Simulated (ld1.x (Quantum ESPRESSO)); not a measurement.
# P, ultrasoft: a sweep of the rcutus of the s waves

Aim: generate and test one potential in full, then change the rcutus of the s waves and see what happens to hardness, ghosts and transferability.

Method: ld1.x (Quantum ESPRESSO) 7.5, PBEsol, non-relativistic.

## 1. Starting point

Typed settings, in words:

| Quantity | Value |
| --- | --- |
| element | phosphorus (P, Z = 15) |
| type | ultrasoft |
| frozen core | [Ne] |
| valence charge | 5 |
| reference configuration | 3s2 3p3 |
| partial waves | 3s (bound): rcut 1.25, rcutus 1.50 bohr; 3s channel at 4.4 Ry: rcut 1.25, rcutus 1.50 bohr; 3p (bound): rcut 1.05, rcutus 1.45 bohr; 3p channel at 0.05 Ry: rcut 1.05, rcutus 1.45 bohr |
| local potential | all-electron potential smoothed inside 1.20 bohr (lloc = -1) |
| core correction | Bessel-smoothed model core inside 1.45 bohr |
| augmentation charge | PSQ, radius 0.95 bohr |

The outer shells as boxes (Hund's rule for the drawing; the calculation is spin-unpolarised):

```
[Ne] core
3s [↑↓]
3p [↑ ][↑ ][↑ ]
```

The nodes and maxima of the atom's own shells, from an earlier all-electron run, set the scale for the radii.

All-electron outer shells of the reference configuration (PBEsol, non-relativistic, ld1.x):

| shell | level (eV) | outermost node (bohr) | outermost maximum (bohr) |
| --- | --- | --- | --- |
| 2s | -172.64 | 0.14 | 0.42 |
| 2p | -124.35 | – | 0.36 |
| 3s | -13.84 | 0.66 | 1.58 |
| 3p | -5.49 | 0.64 | 1.83 |

## 2. The first potential

Contents of P.in:

```
 &input
   title='P', zed=15., rel=0, dft='PBESOL', iswitch=3,
   config='[Ne] 3s2 3p3',
   nld=2, rlderiv=1.65, eminld=-3.0, emaxld=5.0, deld=0.02
 /
 &inputp
   pseudotype=3, tm=.true., lloc=-1, rcloc=1.20,
   nlcc=.true., new_core_ps=.true., rcore=1.45,
   which_augfun='PSQ', rmatch_augfun=0.95,
   file_pseudopw='P.UPF', file_wfcaegen='ae.wfc', file_wfcncgen='nc.wfc', file_beta='beta', file_chi='chi', file_wfcusgen='us.wfc'
 /
4
3S  1  0   2.00   0.00  1.25  1.50  0.0
3S  1  0   0.00   4.40  1.25  1.50  0.0
3P  2  1   3.00   0.00  1.05  1.45  0.0
3P  2  1   0.00   0.05  1.05  1.45  0.0
 &test
   configts(1)='3s2 3p3'
 /
```

Run with:

```console
ld1.x < P.in > P.out
```

The output, P.out (without the banner and most projector matrices):

```text
     Program LD1 v.7.5
     --------------------------- All-electron run ----------------------------

     P

     atomic number is 15.00
     dft =PBESOL   lsd =0 sic =0 latt =0  beta=0.20 tr2=1.0E-14
     Exchange-correlation= PBESOL
                           (   1   4  10   8   0   0   0)
     mesh =1147 r(mesh) = 101.18493 a.u. xmin = -7.00 dx = 0.01250
     1 Ry =  13.60569312 eV

     n l     nl                  e(Ry)          e(Ha)          e(eV)
     1 0     1S 1( 2.00)      -152.4311       -76.2156     -2073.9314
     2 0     2S 1( 2.00)       -12.6890        -6.3445      -172.6424
     2 1     2P 1( 6.00)        -9.1392        -4.5696      -124.3453
     3 0     3S 1( 2.00)        -1.0174        -0.5087       -13.8429
     3 1     3P 1( 3.00)        -0.4035        -0.2018        -5.4903

     final scf error:  7.4E-15 reached in  27 iterations

     Etot =    -680.924439 Ry,    -340.462219 Ha,   -9264.448957 eV

     Ekin =     679.843497 Ry,     339.921748 Ha,    9249.741991 eV
     Encl =   -1622.338653 Ry,    -811.169327 Ha,  -22073.041860 eV
     Eh   =     306.209744 Ry,     153.104872 Ha,    4166.195804 eV
     Exc  =     -44.639026 Ry,     -22.319513 Ha,    -607.344892 eV

     normalization and overlap integrals

     s(1S/1S) =  1.000000  <r> =   0.1041  <r2> =    0.0146  r(max) =   0.0684
     s(2S/2S) =  1.000000  <r> =   0.5224  <r2> =    0.3254  r(max) =   0.4187
     s(2P/2P) =  1.000000  <r> =   0.4862  <r2> =    0.2968  r(max) =   0.3559
     s(3S/3S) =  1.000000  <r> =   1.9032  <r2> =    4.2188  r(max) =   1.5753
     s(3P/3P) =  1.000000  <r> =   2.3701  <r2> =    6.7629  r(max) =   1.8302

     ------------------------ End of All-electron run ------------------------

     --------------------- Generating US pseudopotential ---------------------

      Generating local potential from pseudized AE potential:
      Matching radius rcloc =   1.2000

      Local pseudo, rcloc= 1.212 Estimated cut-off energy=    16.15 Ry

      Computing core charge for nlcc:

       r > 1.46 : true rho core
      Core charge pseudized with two Bessel functions
      Integrated core pseudo-charge :   1.08
      Wfc-us  3S rcutus= 1.517  Estimated cut-off energy=    19.04 Ry
      Wfc-us  3S rcutus= 1.517  Estimated cut-off energy=    30.86 Ry
      Wfc-us  3P rcutus= 1.443  Estimated cut-off energy=    34.48 Ry
      Wfc-us  3P rcutus= 1.443  Estimated cut-off energy=    35.08 Ry

     Q pseudized with Bessel functions
     Expected ecutrho=     272.2969 due to l1=  1   l2=  1

     ------------------- End of pseudopotential generation -------------------

     [... the all-electron block is printed once more ...]


     Computing logarithmic derivative in   1.64579
     Computing logarithmic derivative in   1.64579
     Computing the partial wave expansion
     R is outside the sphere for l=    0 j= 0.00
     R is outside the sphere for l=    0 j= 0.00
     R is outside the sphere for l=    1 j= 0.00
     R is outside the sphere for l=    1 j= 0.00

     ---------------------- Testing the pseudopotential ----------------------

     P

     atomic number is 15.00   valence charge is  5.00
     dft =PBESOL   lsd =0 sic =0 latt =0  beta=0.20 tr2=1.0E-14
     mesh =1147 r(mesh) = 101.18493 xmin = -7.00 dx = 0.01250

     n l     nl             e AE (Ry)        e PS (Ry)    De AE-PS (Ry)
     1 0     3S   1( 2.00)       -1.01743       -1.01743        0.00000
     2 1     3P   1( 3.00)       -0.40353       -0.40353        0.00000

     eps = 3.0E-18  iter =  1

     Etot =    -680.924439 Ry,    -340.462219 Ha,   -9264.448957 eV
     Etotps =   -13.871858 Ry,      -6.935929 Ha,    -188.736237 eV

     Ekin =       4.441284 Ry,       2.220642 Ha,      60.426747 eV
     Encl =     -27.629899 Ry,     -13.814949 Ha,    -375.923927 eV
     Ehrt =      10.426513 Ry,       5.213257 Ha,     141.859936 eV
     Ecxc =      -4.245407 Ry,      -2.122703 Ha,     -57.761703 eV
     (Ecc =      -1.026271 Ry,      -0.513136 Ha,     -13.963131 eV)
     Epseu=       3.135651 Ry,       1.567826 Ha,      42.662709 eV

     ---------------------- End of pseudopotential test ----------------------
```

It took 0.79 s on 1 thread, shared host. (Generation and the later configuration tests together.)

All-electron and pseudo partial waves u(r) = r·R(r), from the program's wave files:

```
r (bohr)    3p AE   3p PS    3s AE   3s PS
   0.075  -0.0875  0.0030   0.1779  0.0371
   0.150  -0.2076  0.0121  -0.0351  0.0747
   0.225  -0.2802  0.0271  -0.2431  0.1134
   0.300  -0.2970  0.0477  -0.3549  0.1536
   0.375  -0.2692  0.0735  -0.3717  0.1955
   0.450  -0.2110  0.1042  -0.3182  0.2394
   0.525  -0.1346  0.1390  -0.2206  0.2853
   0.600  -0.0489  0.1775  -0.0994  0.3329
   0.675   0.0395  0.2189   0.0302  0.3819
   0.750   0.1264  0.2626   0.1582  0.4317
   0.825   0.2088  0.3076   0.2781  0.4816
   0.900   0.2851  0.3532   0.3864  0.5308
   0.975   0.3544  0.3985   0.4811  0.5784
   1.050   0.4164  0.4428   0.5618  0.6233
   1.125   0.4711  0.4852   0.6290  0.6646
   1.200   0.5184  0.5248   0.6830  0.7013
   1.275   0.5588  0.5609   0.7247  0.7326
   1.350   0.5924  0.5927   0.7552  0.7577
   1.425   0.6197  0.6197   0.7756  0.7760
   1.500   0.6411  0.6411   0.7871  0.7871
   1.575   0.6573  0.6573   0.7909  0.7909
   1.650   0.6687  0.6687   0.7880  0.7880
   1.725   0.6758  0.6758   0.7796  0.7796
   1.800   0.6792  0.6792   0.7665  0.7665
   1.875   0.6792  0.6792   0.7497  0.7497
   1.950   0.6763  0.6763   0.7298  0.7298
```

## 3. Transferability test

Contents of P.test.in:

```
 &input
   title='P', zed=15., rel=0, dft='PBESOL', iswitch=2,
   config='[Ne] 3s2 3p3'
 /
 &test
   file_pseudo='P.UPF', nconf=8,
   configts(1)='3s2 3p3',
   configts(2)='3s2 3p2',
   configts(3)='3s2 3p1',
   configts(4)='3s2 3p0',
   configts(5)='3s1 3p4',
   configts(6)='3s0 3p5',
   configts(7)='3s2 3p3.3',
   configts(8)='3s1 3p3'
 /
```

Run with:

```console
ld1.x < P.test.in > P.test.out
```

P.test.out, the pseudopotential blocks, cut to the lines that bear on the results:

```text
     ---------------------- Testing the pseudopotential ----------------------

     P

     atomic number is 15.00   valence charge is  5.00
     dft =PBESOL   lsd =0 sic =0 latt =0  beta=0.20 tr2=1.0E-14
     mesh =1147 r(mesh) = 101.18493 xmin = -7.00 dx = 0.01250

     n l     nl             e AE (Ry)        e PS (Ry)    De AE-PS (Ry)
     1 0     3S   1( 2.00)       -1.01743       -1.01743        0.00000
     2 1     3P   1( 3.00)       -0.40353       -0.40353        0.00000

     eps = 1.1E-17  iter =  1

     Etot =    -680.924439 Ry,    -340.462219 Ha,   -9264.448957 eV
     Etotps =   -13.871858 Ry,      -6.935929 Ha,    -188.736237 eV

     Ekin =       4.441284 Ry,       2.220642 Ha,      60.426747 eV
     Encl =     -27.629899 Ry,     -13.814949 Ha,    -375.923927 eV
     Ehrt =      10.426513 Ry,       5.213257 Ha,     141.859936 eV
     Ecxc =      -4.245407 Ry,      -2.122703 Ha,     -57.761703 eV
     (Ecc =      -1.026271 Ry,      -0.513136 Ha,     -13.963131 eV)
     Epseu=       3.135651 Ry,       1.567826 Ha,      42.662709 eV

     ---------------------- End of pseudopotential test ----------------------

     ---------------------- Testing the pseudopotential ----------------------

     P

     [...]
     n l     nl             e AE (Ry)        e PS (Ry)    De AE-PS (Ry)
     1 0     3S   1( 2.00)       -1.70123       -1.70147        0.00024
     2 1     3P   1( 2.00)       -1.04311       -1.04314        0.00003

     eps = 4.0E-16  iter =  7

     Etot =    -680.210747 Ry,    -340.105374 Ha,   -9254.738686 eV
     Etotps =   -13.158158 Ry,      -6.579079 Ha,    -179.025865 eV
     dEtot_ae =       0.713692 Ry
     dEtot_ps =       0.713699 Ry,   Delta E=      -0.000007 Ry

     [...]
     ---------------------- End of pseudopotential test ----------------------
```

6 tests gave no usable energy difference (3s2 3p1; 3s2 3p0; 3s1 3p4; 3s0 3p5; others); the test run stopped with "negative rho".

The tests as a table, with energies relative to 3s2 3p3. The frozen-core shift comes from a second all-electron run, not shown, with the core orbitals held at their reference shape; it is that run's ΔE less the relaxed one.

| valence configuration | charge | ΔE all-electron (eV) | error AE − PS (meV) | frozen-core shift (meV) |
| --- | --- | --- | --- | --- |
| 3s2 3p2 | +1 | 9.710 | -0.1 | +0.9 |

## 4. Scattering by logarithmic derivatives

Taken from the files of the generation run. The phase is arctan(r·u′/u) with u = r·R, unwrapped, with energies in Ry. A pole is an energy at which the radial function vanishes at the test radius. The pseudo phase is shifted by a multiple of π to meet the all-electron one at the reference energy. Levels narrower than the energy grid can be missing from the poles. The last column is the largest difference on the grid between −1 and +1 Ry.

| channel | radius (bohr) | reference (Ry) | poles AE | poles PS | window around the reference with phases within 0.05 rad (Ry) | largest difference near zero (rad) |
| --- | --- | --- | --- | --- | --- | --- |
| s | 1.65 | -1.02 | 3.98 | 3.98 | the whole range | 0.000 |
| p | 1.65 | -0.40 | 4.93 | 4.44 | below 4.8 | 0.000 |

Phases (rad) along the scan:

```
E (Ry)    s AE    s PS    p AE    p PS
 -3.00   0.983   0.982   1.135   1.134
 -2.52   0.864   0.864   1.080   1.080
 -2.04   0.679   0.678   1.006   1.005
 -1.56   0.379   0.379   0.898   0.898
 -1.08  -0.065  -0.065   0.733   0.733
 -0.60  -0.541  -0.542   0.468   0.468
 -0.12  -0.890  -0.890   0.058   0.058
  0.36  -1.107  -1.108  -0.429  -0.429
  0.84  -1.245  -1.246  -0.816  -0.816
  1.32  -1.339  -1.339  -1.063  -1.063
  1.80  -1.405  -1.405  -1.218  -1.219
  2.28  -1.456  -1.456  -1.320  -1.323
  2.76  -1.496  -1.496  -1.393  -1.398
  3.24  -1.529  -1.529  -1.448  -1.456
  3.72  -1.557  -1.557  -1.491  -1.504
  4.20  -1.582  -1.582  -1.526  -1.548
  4.68  -1.605  -1.605  -1.557  -1.596
```

(Part 1 of 2 ends here.)
